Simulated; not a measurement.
**CaCdF4: the cell at several levels of theory**

Aim: relax CaCdF4 in the fluorite host structure with PBE, r2SCAN and PBEsol and see how far the functionals disagree on the cell. This is a trial cell built on a prototype, not taken from a measured structure, and it needn't be the compound's ground state.

Program: an electronic-structure code. PAW datasets, plane waves, zero pressure. No spin polarisation and no zero-point or thermal motion; the cell was built from a prototype and may be hypothetical.

### 1 Starting point

This is the cell as the run starts from it, not yet at rest; its lengths are not the crystal's.

Space group P4/mmm (No. 123), tetragonal; conventional cell a = 3.730 Å, c = 5.275 Å, 12.23 Å³ an atom. Around Ca lie 8 F at 2.28 Å; around F lie 2 Ca at 2.28 Å and 2 Cd at 2.28 Å; around Cd lie 8 F at 2.28 Å.

Structure file:

```cif
data_structure
_symmetry_space_group_name_H-M 'P 1'
_symmetry_Int_Tables_number 1
_cell_length_a 3.7302
_cell_length_b 3.7302
_cell_length_c 5.2754
_cell_angle_alpha 90.000
_cell_angle_beta 90.000
_cell_angle_gamma 90.000
_cell_volume 73.40
loop_
_atom_site_label
_atom_site_type_symbol
_atom_site_fract_x
_atom_site_fract_y
_atom_site_fract_z
_atom_site_occupancy
Ca1 Ca 0.00000 0.00000 0.00000 1
F1 F 0.00000 0.50000 0.75000 1
F2 F 0.00000 0.50000 0.25000 1
Cd1 Cd 0.50000 0.50000 0.50000 1
F3 F 0.50000 0.00000 0.25000 1
F4 F 0.50000 0.00000 0.75000 1
```

### 2 Relaxing with PBE

File input.yaml:

```yaml
crystal:
  lattice:
    - [3.73023681, 0.0, 0.0]
    - [0.0, 3.73023681, 0.0]
    - [0.0, 0.0, 5.27535149]
  atoms:
    - { symbol: Ca, position: [0.0, 0.0, 0.0] }
    - { symbol: F, position: [0.0, 0.5, 0.75] }
    - { symbol: F, position: [0.0, 0.5, 0.25] }
    - { symbol: Cd, position: [0.5, 0.5, 0.5] }
    - { symbol: F, position: [0.5, 0.0, 0.25] }
    - { symbol: F, position: [0.5, 0.0, 0.75] }
kpoints:
  mp_grid: { grid: [6, 6, 4] }
hamiltonian:
  xc: pbe
scf:
  occupations: { method: fermi_dirac, width: 0.02 }
relax:
  f_tol: 0.005
  cell: {}
```

Started as:

```sh
dft run input.yaml --threads 4 --pin off --max-ram 6451MiB --backend cpu --events-out ev --progress --plain --runs-dir out
```

The program printed:

```text
Warning: RAYON_NUM_THREADS=4 ignored (pool sized by the plan → 4); use --threads N
Engine: dft, x86_64-unknown-linux-gnu
Pseudopotentials: kind: paw
Pseudopotential: Ca, paw, valence charge 10, recommended cutoff 420 eV (normal), Ca.paw
Pseudopotential: F, paw, valence charge 7, recommended cutoff 420 eV (normal), F.paw
Pseudopotential: Cd, paw, valence charge 20, recommended cutoff 420 eV (normal), Cd.paw
Functional definition: PBE
  parameter kappa = 0.804
  parameter beta = 0.06672455060314922
  exchange = pbe_x(kappa = kappa, mu = beta*pi^2/3)
  correlation = pbe_c(beta = beta)
Crystal: 6 atoms, lattice volume = 73.405 Å³
Basis set: ecut = 420 eV, 1449 PW (Γ), exchange–correlation on 50×50×72 points (8 copies of the dense FFT grid, shifted against one another)
Bands: 35, of which v1, the nominal top of the filled ones, is band 29 counted from 1 (28 counted from 0)
Symmetry: 16 space group operations
Space group: P4/mmm (ITA 123), of the structure as read, at distance tolerance 4.2e-5 Å
k-points: 30 of 144
Non-local potential: Ca, projectors of the file, l = 0: 3, l = 1: 2, l = 2: 2
Non-local potential: F, projectors of the file, l = 0: 2, l = 1: 2, l = 2: 1
Non-local potential: Cd, projectors of the file, l = 0: 3, l = 1: 2, l = 2: 2, l = 3: 1
PAW form: soft (Blöchl's): semilocal exchange-correlation on the pseudo side does not see the compensation charge
PAW one-centre angular grid: Ca, 110 points (default); XC on 64 Gauss nodes
PAW one-centre angular grid: F, 110 points (default); XC on 64 Gauss nodes
PAW one-centre angular grid: Cd, 590 points (default); XC on 64 Gauss nodes
Initial density: superposition of atomic densities (neutral atoms: chi_scale 0, normalization atom), corrected by the library's trained network
Initial wavefunctions: pseudopotential atomic-orbital guess
Functional: x = pbe(κ = 0.804, μ = 0.2195149727645171), c = pbe(β = 0.06672455060314922)
SCF iter   1: F=—  HF=-13311.589562 eV  |F-HF|=—  |Δ(HF+E_count)|=         —  Δρ=1.41e-3  dr2=1.50e-3  ethr=1.77e-3  ⟨swp⟩=8.4  Hψ=4899  notcnv=0  defer=3
preconditioner: auto → Resta (q_TF=auto, 2.623 Å⁻¹)  ε∞=4.2  [insulator: Δε(μ)=4.609 eV  Ē_g=16.793 eV  σ=0.020 eV  W_gap=1.00  n_scr=20 (ndim 8)  ℏωp=30.0 eV  f_vac=0.115  D(μ)=0.00/eV (n_scr^D=0)  ε∞_Penn≈4.2]
SCF iter   2: F=—  HF=-13311.589826 eV  |F-HF|=—  |Δ(HF+E_count)|=   2.64e-4  Δρ=6.18e-4  dr2=3.09e-4  ethr=2.58e-6  ⟨swp⟩=2.0  Hψ=2130  notcnv=0  defer=31
SCF iter   3: F=—  HF=-13311.589932 eV  |F-HF|=—  |Δ(HF+E_count)|=   1.06e-4  Δρ=3.22e-4  dr2=7.33e-5  ethr=5.33e-7  ⟨swp⟩=2.0  Hψ=1457  notcnv=0  defer=31
SCF iter   4: F=—  HF=-13311.589816 eV  |F-HF|=—  |Δ(HF+E_count)|=   1.17e-4  Δρ=6.97e-5  dr2=5.80e-6  ethr=1.26e-7  ⟨swp⟩=2.0  Hψ=1480  notcnv=0  defer=31
SCF iter   5: F=—  HF=-13311.589815 eV  |F-HF|=—  |Δ(HF+E_count)|=   2.77e-7  Δρ=2.88e-5  dr2=4.30e-7  ethr=1.00e-8  ⟨swp⟩=2.0  Hψ=1509  notcnv=0  defer=31
SCF iter   6: F=-13311.589816 eV  HF=-13311.589816 eV  |F-HF|=6.22e-9  |Δ(HF+E_count)|=   3.35e-7  Δρ=8.92e-6  dr2=5.34e-8  ethr=1.72e-10  ⟨swp⟩=4.0  Hψ=3596  notcnv=0
SCF 1 converged in 6 iterations: F = -13311.589816 eV  dr2 = 5.34e-8
relax step   1: F+E_penalty+E_count = -13311.58981582 eV  Δ(F+E_penalty+E_count) = +0.000e0 eV  max|allowed force component| = 9.739e-2 eV/Å  Δτ_max = 0.0000 Å  P = +14.161 GPa  Ω = 73.405 Å³  (6 SCF iters, dr2 threshold 1.00e-7 eV, accepted)
Crystal: 6 atoms, lattice volume = 80.915 Å³
Basis set: ecut = 420 eV, 1539 PW (Γ), exchange–correlation on 50×50×72 points (8 copies of the dense FFT grid, shifted against one another)
Initial density: handed on by an earlier stage of this run
Initial wavefunctions: those handed on with the density
iter 1 solved again at ethr=2.34e-4 eV; its pass at ethr=3.10e-3 eV (dr2=1.36e-1 eV) is discarded
SCF iter   1: F=—  HF=-13311.956114 eV  |F-HF|=—  |Δ(HF+E_count)|=         —  Δρ=1.03e-2  dr2=1.34e-1  ethr=2.34e-4  ⟨swp⟩=1.2  Hψ=4825  notcnv=0
preconditioner: auto → Resta (q_TF=auto, 2.581 Å⁻¹)  ε∞=4.1  [insulator: Δε(μ)=4.293 eV  Ē_g=16.322 eV  σ=0.020 eV  W_gap=1.00  n_scr=28 (ndim 8)  ℏωp=28.6 eV  f_vac=0.144  D(μ)=0.00/eV (n_scr^D=0)  ε∞_Penn≈4.1]
SCF iter   2: F=—  HF=-13311.911542 eV  |F-HF|=—  |Δ(HF+E_count)|=   4.46e-2  Δρ=5.76e-3  dr2=3.19e-2  ethr=2.30e-4  ⟨swp⟩=2.1  Hψ=1743  notcnv=0
SCF iter   3: F=—  HF=-13311.899979 eV  |F-HF|=—  |Δ(HF+E_count)|=   1.16e-2  Δρ=2.13e-3  dr2=5.57e-3  ethr=5.50e-5  ⟨swp⟩=3.2  Hψ=2085  notcnv=0  defer=41
SCF iter   4: F=—  HF=-13311.899113 eV  |F-HF|=—  |Δ(HF+E_count)|=   8.66e-4  Δρ=9.31e-4  dr2=6.98e-4  ethr=9.60e-6  ⟨swp⟩=2.0  Hψ=1656  notcnv=0  defer=41
SCF iter   5: F=—  HF=-13311.899275 eV  |F-HF|=—  |Δ(HF+E_count)|=   1.62e-4  Δρ=3.45e-4  dr2=8.43e-5  ethr=1.20e-6  ⟨swp⟩=2.0  Hψ=1631  notcnv=0  defer=41
SCF iter   6: F=—  HF=-13311.899520 eV  |F-HF|=—  |Δ(HF+E_count)|=   2.45e-4  Δρ=8.00e-5  dr2=6.09e-6  ethr=1.45e-7  ⟨swp⟩=2.0  Hψ=1597  notcnv=0  defer=41
SCF iter   7: F=-13311.899540 eV  HF=-13311.899539 eV  |F-HF|=8.71e-7  |Δ(HF+E_count)|=   1.86e-5  Δρ=1.82e-5  dr2=2.37e-7  ethr=1.03e-9  ⟨swp⟩=2.9  Hψ=4019  notcnv=0
SCF 2 converged in 7 iterations: F = -13311.899540 eV  dr2 = 2.37e-7
relax step   2: F+E_penalty+E_count = -13311.89953962 eV  Δ(F+E_penalty+E_count) = -3.097e-1 eV  max|allowed force component| = 6.024e-2 eV/Å  Δτ_max = 0.0085 Å  P = +1.196 GPa  Ω = 80.915 Å³  energy of the carried Pulay correction = -2.957e-2 eV  (7 SCF iters, dr2 threshold 6.00e-7 eV, accepted)
Crystal: 6 atoms, lattice volume = 81.715 Å³
Basis set: ecut = 420 eV, 1611 PW (Γ), exchange–correlation on 50×50×72 points (8 copies of the dense FFT grid, shifted against one another)
iter 1 solved again at ethr=2.97e-6 eV; its pass at ethr=3.10e-3 eV (dr2=1.72e-3 eV) is discarded
SCF iter   1: F=—  HF=-13311.900951 eV  |F-HF|=—  |Δ(HF+E_count)|=         —  Δρ=1.37e-3  dr2=1.61e-3  ethr=2.97e-6  ⟨swp⟩=2.0  Hψ=4771  notcnv=0
preconditioner: auto → Resta (q_TF=auto, 2.577 Å⁻¹)  ε∞=4.1  [insulator: Δε(μ)=4.178 eV  Ē_g=16.152 eV  σ=0.020 eV  W_gap=1.00  n_scr=28 (ndim 8)  ℏωp=28.5 eV  f_vac=0.138  D(μ)=0.00/eV (n_scr^D=0)  ε∞_Penn≈4.1]
SCF iter   2: F=—  HF=-13311.900472 eV  |F-HF|=—  |Δ(HF+E_count)|=   4.79e-4  Δρ=7.27e-4  dr2=3.45e-4  ethr=2.78e-6  ⟨swp⟩=2.1  Hψ=1703  notcnv=0
SCF iter   3: F=—  HF=-13311.900535 eV  |F-HF|=—  |Δ(HF+E_count)|=   6.28e-5  Δρ=2.59e-4  dr2=6.78e-5  ethr=5.94e-7  ⟨swp⟩=2.1  Hψ=1613  notcnv=0
SCF iter   4: F=—  HF=-13311.900526 eV  |F-HF|=—  |Δ(HF+E_count)|=   8.60e-6  Δρ=9.23e-5  dr2=8.19e-6  ethr=1.17e-7  ⟨swp⟩=2.1  Hψ=1547  notcnv=0
SCF iter   5: F=—  HF=-13311.900530 eV  |F-HF|=—  |Δ(HF+E_count)|=   3.47e-6  Δρ=3.54e-5  dr2=9.20e-7  ethr=1.41e-8  ⟨swp⟩=2.0  Hψ=1568  notcnv=0
SCF iter   6: F=-13311.900531 eV  HF=-13311.900531 eV  |F-HF|=2.40e-7  |Δ(HF+E_count)|=   1.25e-6  Δρ=9.96e-6  dr2=9.34e-8  ethr=1.03e-9  ⟨swp⟩=4.0  Hψ=3370  notcnv=0
SCF 3 converged in 6 iterations: F = -13311.900531 eV  dr2 = 9.34e-8
relax step   3: F+E_penalty+E_count = -13311.90053118 eV  Δ(F+E_penalty+E_count) = -9.916e-4 eV  max|allowed force component| = 8.833e-3 eV/Å  Δτ_max = 0.0067 Å  P = +0.117 GPa  Ω = 81.715 Å³  energy of the carried Pulay correction = -3.255e-2 eV  (6 SCF iters, dr2 threshold 6.00e-7 eV, accepted)
Crystal: 6 atoms, lattice volume = 81.800 Å³
iter 1 solved again at ethr=3.94e-8 eV; its pass at ethr=3.10e-3 eV (dr2=2.29e-5 eV) is discarded
SCF iter   1: F=—  HF=-13311.900088 eV  |F-HF|=—  |Δ(HF+E_count)|=         —  Δρ=1.65e-4  dr2=2.21e-5  ethr=3.94e-8  ⟨swp⟩=2.0  Hψ=4419  notcnv=0
preconditioner: auto → Resta (q_TF=auto, 2.576 Å⁻¹)  ε∞=4.1  [insulator: Δε(μ)=4.153 eV  Ē_g=16.134 eV  σ=0.020 eV  W_gap=1.00  n_scr=28 (ndim 8)  ℏωp=28.4 eV  f_vac=0.137  D(μ)=0.00/eV (n_scr^D=0)  ε∞_Penn≈4.1]
SCF iter   2: F=—  HF=-13311.900263 eV  |F-HF|=—  |Δ(HF+E_count)|=   1.75e-4  Δρ=8.33e-5  dr2=5.12e-6  ethr=3.81e-8  ⟨swp⟩=2.0  Hψ=1527  notcnv=0
SCF iter   3: F=—  HF=-13311.900262 eV  |F-HF|=—  |Δ(HF+E_count)|=   1.32e-6  Δρ=2.75e-5  dr2=7.49e-7  ethr=8.82e-9  ⟨swp⟩=2.1  Hψ=1529  notcnv=0
SCF iter   4: F=—  HF=-13311.900262 eV  |F-HF|=—  |Δ(HF+E_count)|=   3.92e-8  Δρ=1.17e-5  dr2=1.24e-7  ethr=1.29e-9  ⟨swp⟩=2.0  Hψ=1500  notcnv=0
SCF iter   5: F=-13311.900262 eV  HF=-13311.900262 eV  |F-HF|=2.55e-8  |Δ(HF+E_count)|=   7.16e-8  Δρ=4.54e-6  dr2=1.56e-8  ethr=6.35e-11  ⟨swp⟩=4.0  Hψ=3360  notcnv=0
SCF 4 converged in 5 iterations: F = -13311.900262 eV  dr2 = 1.56e-8
relax step   4: F+E_penalty+E_count = -13311.90026211 eV  Δ(F+E_penalty+E_count) = +2.691e-4 eV  max|allowed force component| = 1.952e-4 eV/Å  Δτ_max = 0.0008 Å  P = +0.000 GPa  Ω = 81.800 Å³  energy of the carried Pulay correction = -3.287e-2 eV  (5 SCF iters, dr2 threshold 3.68e-8 eV, accepted)
Basis set: ecut = 420 eV, 1611 PW (Γ), exchange–correlation on 54×54×80 points (8 copies of the dense FFT grid, shifted against one another)
Initial wavefunctions: pseudopotential atomic-orbital guess (no wavefunctions were taken with the density)
iter 1 solved again at ethr=8.73e-7 eV; its pass at ethr=3.10e-3 eV (dr2=5.06e-4 eV) is discarded
SCF iter   1: F=—  HF=-13311.965232 eV  |F-HF|=—  |Δ(HF+E_count)|=         —  Δρ=1.73e-3  dr2=3.88e-4  ethr=8.73e-7  ⟨swp⟩=3.0  Hψ=7267  notcnv=0
preconditioner: auto → Resta (q_TF=auto, 2.576 Å⁻¹)  ε∞=4.1  [insulator: Δε(μ)=4.154 eV  Ē_g=16.133 eV  σ=0.020 eV  W_gap=1.00  n_scr=28 (ndim 8)  ℏωp=28.4 eV  f_vac=0.136  D(μ)=0.00/eV (n_scr^D=0)  ε∞_Penn≈4.1]
SCF iter   2: F=—  HF=-13311.965902 eV  |F-HF|=—  |Δ(HF+E_count)|=   6.69e-4  Δρ=7.13e-4  dr2=9.05e-5  ethr=6.69e-7  ⟨swp⟩=2.0  Hψ=1770  notcnv=0
SCF iter   3: F=—  HF=-13311.965935 eV  |F-HF|=—  |Δ(HF+E_count)|=   3.28e-5  Δρ=3.41e-4  dr2=1.45e-5  ethr=1.56e-7  ⟨swp⟩=2.1  Hψ=1194  notcnv=0
SCF iter   4: F=—  HF=-13311.965981 eV  |F-HF|=—  |Δ(HF+E_count)|=   4.59e-5  Δρ=8.51e-6  dr2=3.54e-8  ethr=2.51e-8  ⟨swp⟩=2.0  Hψ=1402  notcnv=0
SCF iter   5: F=—  HF=-13311.965992 eV  |F-HF|=—  |Δ(HF+E_count)|=   1.15e-5  Δρ=2.23e-6  dr2=4.29e-9  ethr=6.10e-11  ⟨swp⟩=2.0  Hψ=1738  notcnv=0
SCF iter   6: F=—  HF=-13311.965992 eV  |F-HF|=—  |Δ(HF+E_count)|=   4.16e-9  Δρ=1.03e-6  dr2=9.83e-10  ethr=7.39e-12  ⟨swp⟩=2.0  Hψ=1785  notcnv=0
SCF iter   7: F=-13311.965992 eV  HF=-13311.965992 eV  |F-HF|=1.18e-10  |Δ(HF+E_count)|=  8.28e-10  Δρ=3.02e-7  dr2=5.77e-11  ethr=1.00e-12  ⟨swp⟩=3.0  Hψ=4241  notcnv=0
SCF 5 converged in 7 iterations: F = -13311.965992 eV  dr2 = 5.77e-11
relax step   5: F+E_penalty+E_count = -13311.96599211 eV  Δ(F+E_penalty+E_count) = -6.573e-2 eV  max|allowed force component| = 3.903e-4 eV/Å  Δτ_max = 0.0000 Å  P = +1.413 GPa  Ω = 81.800 Å³  stress off target by 1.41e0 GPa  SCF on the basis re-selected at this cell (its energy is not comparable with the rows above)  (7 SCF iters)
basis re-selected at this cell: Δ(F+E_penalty+E_count) = -6.573e-2 eV, ΔP = +1.413 GPa vs the last step (what re-selecting the basis moved, of the pressure what is left beyond the Pulay correction that the steps carried, after the strain that the cell walked since its last selection, with what the two solves' SCF thresholds leave and, on support functions, any second-order correction that the steps lacked; it is no measure of the basis error at this ecutwfc). The dense FFT grid was sized anew with the basis: this SCF ran on 27×27×40 points, the steps before it on 25×25×36, so part of this shift can come from that change (see relax.cell in the input reference). This SCF's stress stands 1.41e0 GPa from its target on what of the cell is left free (relax.cell.stress_tol is 5.00e-2 GPa) and its largest allowed force component is 3.90e-4 eV/Å (relax.f_tol is 5.00e-3 eV/Å): not within both, so this SCF does not close the relaxation
Crystal: 6 atoms, lattice volume = 82.857 Å³
Basis set: ecut = 420 eV, 1659 PW (Γ), exchange–correlation on 54×54×80 points (8 copies of the dense FFT grid, shifted against one another)
iter 1 solved again at ethr=3.96e-6 eV; its pass at ethr=3.10e-3 eV (dr2=2.30e-3 eV) is discarded
SCF iter   1: F=—  HF=-13311.968302 eV  |F-HF|=—  |Δ(HF+E_count)|=         —  Δρ=1.35e-3  dr2=2.33e-3  ethr=3.96e-6  ⟨swp⟩=2.0  Hψ=4651  notcnv=0
preconditioner: auto → Resta (q_TF=auto, 2.571 Å⁻¹)  ε∞=4.1  [insulator: Δε(μ)=4.119 eV  Ē_g=16.075 eV  σ=0.020 eV  W_gap=1.00  n_scr=28 (ndim 8)  ℏωp=28.3 eV  f_vac=0.138  D(μ)=0.00/eV (n_scr^D=0)  ε∞_Penn≈4.1]
SCF iter   2: F=—  HF=-13311.967570 eV  |F-HF|=—  |Δ(HF+E_count)|=   7.31e-4  Δρ=7.50e-4  dr2=5.05e-4  ethr=3.96e-6  ⟨swp⟩=2.1  Hψ=1741  notcnv=0
SCF iter   3: F=—  HF=-13311.967218 eV  |F-HF|=—  |Δ(HF+E_count)|=   3.53e-4  Δρ=2.96e-4  dr2=1.13e-4  ethr=8.71e-7  ⟨swp⟩=2.9  Hψ=1822  notcnv=0
SCF iter   4: F=—  HF=-13311.967199 eV  |F-HF|=—  |Δ(HF+E_count)|=   1.88e-5  Δρ=1.08e-4  dr2=1.11e-5  ethr=1.95e-7  ⟨swp⟩=2.1  Hψ=1509  notcnv=0
SCF iter   5: F=—  HF=-13311.967203 eV  |F-HF|=—  |Δ(HF+E_count)|=   4.45e-6  Δρ=4.26e-5  dr2=1.45e-6  ethr=1.91e-8  ⟨swp⟩=2.0  Hψ=1545  notcnv=0
SCF iter   6: F=-13311.967206 eV  HF=-13311.967206 eV  |F-HF|=2.90e-7  |Δ(HF+E_count)|=   2.35e-6  Δρ=1.06e-5  dr2=1.05e-7  ethr=1.03e-9  ⟨swp⟩=4.0  Hψ=3380  notcnv=0
SCF 6 converged in 6 iterations: F = -13311.967206 eV  dr2 = 1.05e-7
relax step   6: F+E_penalty+E_count = -13311.96720592 eV  Δ(F+E_penalty+E_count) = -1.214e-3 eV  max|allowed force component| = 8.461e-4 eV/Å  Δτ_max = 0.0005 Å  P = +0.246 GPa  Ω = 82.857 Å³  energy of the carried Pulay correction = -4.220e-3 eV  (6 SCF iters, dr2 threshold 6.00e-7 eV, accepted)
Crystal: 6 atoms, lattice volume = 83.087 Å³
iter 1 solved again at ethr=2.25e-7 eV; its pass at ethr=3.10e-3 eV (dr2=1.30e-4 eV) is discarded
SCF iter   1: F=—  HF=-13311.966631 eV  |F-HF|=—  |Δ(HF+E_count)|=         —  Δρ=2.94e-4  dr2=1.10e-4  ethr=2.25e-7  ⟨swp⟩=2.0  Hψ=4597  notcnv=0
preconditioner: auto → Resta (q_TF=auto, 2.570 Å⁻¹)  ε∞=4.1  [insulator: Δε(μ)=4.092 eV  Ē_g=16.045 eV  σ=0.020 eV  W_gap=1.00  n_scr=28 (ndim 8)  ℏωp=28.2 eV  f_vac=0.138  D(μ)=0.00/eV (n_scr^D=0)  ε∞_Penn≈4.1]
SCF iter   2: F=—  HF=-13311.966413 eV  |F-HF|=—  |Δ(HF+E_count)|=   2.19e-4  Δρ=1.62e-4  dr2=2.39e-5  ethr=1.90e-7  ⟨swp⟩=2.0  Hψ=1482  notcnv=0
SCF iter   3: F=—  HF=-13311.966406 eV  |F-HF|=—  |Δ(HF+E_count)|=   6.90e-6  Δρ=6.57e-5  dr2=5.55e-6  ethr=4.13e-8  ⟨swp⟩=3.0  Hψ=1865  notcnv=0
SCF iter   4: F=—  HF=-13311.966405 eV  |F-HF|=—  |Δ(HF+E_count)|=   4.85e-7  Δρ=2.41e-5  dr2=5.77e-7  ethr=9.57e-9  ⟨swp⟩=2.5  Hψ=1742  notcnv=0
SCF iter   5: F=-13311.966406 eV  HF=-13311.966405 eV  |F-HF|=1.29e-7  |Δ(HF+E_count)|=   3.05e-7  Δρ=9.40e-6  dr2=7.42e-8  ethr=2.96e-10  ⟨swp⟩=4.0  Hψ=3375  notcnv=0
SCF 7 converged in 5 iterations: F = -13311.966406 eV  dr2 = 7.42e-8
relax step   7: F+E_penalty+E_count = -13311.96640555 eV  Δ(F+E_penalty+E_count) = +8.004e-4 eV  max|allowed force component| = 2.369e-4 eV/Å  Δτ_max = 0.0002 Å  P = +0.003 GPa  Ω = 83.087 Å³  energy of the carried Pulay correction = -5.201e-3 eV  (5 SCF iters, dr2 threshold 1.72e-7 eV, accepted)
iter 1 solved again at ethr=6.66e-8 eV; its pass at ethr=3.10e-3 eV (dr2=3.86e-5 eV) is discarded
SCF iter   1: F=—  HF=-13311.971691 eV  |F-HF|=—  |Δ(HF+E_count)|=         —  Δρ=1.78e-4  dr2=3.94e-6  ethr=6.66e-8  ⟨swp⟩=3.0  Hψ=7809  notcnv=0
preconditioner: auto → Resta (q_TF=auto, 2.570 Å⁻¹)  ε∞=4.1  [insulator: Δε(μ)=4.087 eV  Ē_g=16.041 eV  σ=0.020 eV  W_gap=1.00  n_scr=28 (ndim 8)  ℏωp=28.2 eV  f_vac=0.138  D(μ)=0.00/eV (n_scr^D=0)  ε∞_Penn≈4.1]
SCF iter   2: F=—  HF=-13311.971537 eV  |F-HF|=—  |Δ(HF+E_count)|=   1.54e-4  Δρ=7.62e-5  dr2=1.10e-6  ethr=6.80e-9  ⟨swp⟩=2.0  Hψ=1770  notcnv=0
SCF iter   3: F=—  HF=-13311.971543 eV  |F-HF|=—  |Δ(HF+E_count)|=   6.03e-6  Δρ=3.54e-5  dr2=1.71e-7  ethr=1.90e-9  ⟨swp⟩=2.0  Hψ=1155  notcnv=0
SCF iter   4: F=—  HF=-13311.971544 eV  |F-HF|=—  |Δ(HF+E_count)|=   1.41e-6  Δρ=1.78e-6  dr2=3.82e-9  ethr=2.95e-10  ⟨swp⟩=2.0  Hψ=1450  notcnv=0
SCF iter   5: F=—  HF=-13311.971544 eV  |F-HF|=—  |Δ(HF+E_count)|=   8.67e-9  Δρ=9.28e-7  dr2=6.86e-10  ethr=6.58e-12  ⟨swp⟩=2.1  Hψ=1545  notcnv=0
SCF iter   6: F=-13311.971544 eV  HF=-13311.971544 eV  |F-HF|=3.46e-11  |Δ(HF+E_count)|=   1.07e-9  Δρ=3.15e-7  dr2=5.75e-11  ethr=1.00e-12  ⟨swp⟩=3.0  Hψ=4254  notcnv=0
SCF 8 converged in 6 iterations: F = -13311.971544 eV  dr2 = 5.75e-11
relax step   8: F+E_penalty+E_count = -13311.97154443 eV  Δ(F+E_penalty+E_count) = -5.139e-3 eV  max|allowed force component| = 2.484e-4 eV/Å  Δτ_max = 0.0000 Å  P = +0.033 GPa  Ω = 83.087 Å³  stress off target by 3.79e-2 GPa  SCF on the basis re-selected at this cell (its energy is not comparable with the rows above)  (6 SCF iters)
basis re-selected at this cell: Δ(F+E_penalty+E_count) = -5.139e-3 eV, ΔP = +0.030 GPa vs the last step (what re-selecting the basis moved, of the pressure what is left beyond the Pulay correction that the steps carried, after the strain that the cell walked since its last selection, with what the two solves' SCF thresholds leave and, on support functions, any second-order correction that the steps lacked; it is no measure of the basis error at this ecutwfc). This SCF's stress stands 3.79e-2 GPa from its target on what of the cell is left free (relax.cell.stress_tol is 5.00e-2 GPa) and its largest allowed force component is 2.48e-4 eV/Å (relax.f_tol is 5.00e-3 eV/Å): within both
SCF converged after 6 iterations
Free energy (F): -13311.971544 eV
Harris-Foulkes:  -13311.971544 eV  (|F-HF|=3.46e-11)
Internal energy: -13311.971544 eV  (E = F + TS)
E sigma→0 (E₀):  -13311.971544 eV
Fermi energy:    6.574018 eV
--- Per-component energies (eV) ---
  E_band       = -711.443011
  E_kinetic    = 1610.183662
  E_local      = -6452.762819  (includes V_loc(G=0)·N_el)
  E_nonlocal   = 393.941068
  E_hartree    = 2706.981610
  E_xc         = -633.624262
  E_vxc        = -802.382018  (∫ρ·V_xc dr)
  E_paw        = -5747.100458  (= ΣΔE_a)
  E_vpaw       = -874.394853  (= ΣTr[D̂ρ^β])
  E_aug_tail   = 0.008180  (compensation charges beyond the density's cutoff)
  E_ewald      = -5189.598525
  E_smearing   = -0.000000  (= −TS)
  E_closure    = 0.000000  (closes the sum)
  Σ components = -13311.971544   (vs F -13311.971544, Δ=0.00e0)
--- Forces (eV/Å), atoms counted from 1 ---
  atom   1  Ca    -0.00000000     0.00000000     0.00000000
  atom   2  F      0.00000000     0.00000000    -0.00024839
  atom   3  F      0.00000000     0.00000000     0.00024839
  atom   4  Cd    -0.00000000     0.00000000     0.00000000
  atom   5  F      0.00000000     0.00000000     0.00024839
  atom   6  F      0.00000000     0.00000000    -0.00024839
  max |Σ_I F_I| component: 3.25e-19 eV/Å
--- Stress (GPa, compression-positive) ---
        0.030579       0.000000       0.000000
        0.000000       0.030579       0.000000
        0.000000       0.000000       0.037911
  P = ⅓ Tr σ = 0.0330 GPa (0.330 kbar)
--- Relaxed structure (6 steps of the walk, 6 accepted, 2 SCFs on fresh bases) ---
  F+E_penalty+E_count = -13311.97154443 eV   max|allowed force component| = 2.484e-4 eV/Å   (the final SCF, on the basis selected at the relaxed cell)
  cell:  # Å, volume = 83.0866 Å³
    - [3.8878539340518996, 1.5013324536163858e-34, 0.0]
    - [1.5013324536163858e-34, 3.8878539340518996, 0.0]
    - [0.0, 0.0, 5.4968171525930565]
  atoms:
    - { symbol: Ca, position: [1.411764174747889e-35, 6.067224608142712e-36, 5.4805936604893e-20] }
    - { symbol: F, position: [4.840334313421333e-35, 0.5, 0.7503700940936485] }
    - { symbol: F, position: [4.678989836307289e-35, 0.5, 0.2496299059063515] }
    - { symbol: Cd, position: [0.5, 0.5, 0.49999999999999994] }
    - { symbol: F, position: [0.5, -3.5126037205036696e-36, 0.2496299059063515] }
    - { symbol: F, position: [0.5, -1.1932768619892823e-36, 0.7503700940936485] }
```

It took 3.4 s on 4 threads of AMD EPYC 9R45 (Zen 5), shared host; peak memory 0.51 GiB.

The steps:

```
step  energy change (meV/atom)  largest force (eV/Å)  pressure (GPa)  volume (Å³/atom)
   1                       0.0                0.0974           14.16            12.234
   2                     -51.6                0.0602            1.20            13.486
   3                     -51.8                0.0088            0.12            13.619
   4                     -51.7                0.0002            0.00            13.633
   5                     -62.7                0.0004            1.41            13.633
   6                     -62.9                0.0008            0.25            13.809
   7                     -62.8                0.0002            0.00            13.848
   8                     -63.6                0.0002            0.03            13.848
```

Steps 5, 8 solve the same cell on a plane-wave basis chosen anew, so the energy can jump there without a move.

The table lists every geometry solved, with passes on a fresh basis, whose energies don't compare exactly with the rows above.

|  | before | after | change |
| --- | --- | --- | --- |
| a (Å) | 3.730 | 3.888 | +4.23 % |
| c (Å) | 5.275 | 5.497 | +4.20 % |
| volume (Å³/atom) | 12.234 | 13.848 | +13.19 % |
| shortest distance (Å) | 2.284 | 2.379 | +4.16 % |
| space group | P4/mmm | P4/mmm | same |

(Part 1 of 3 ends here.)
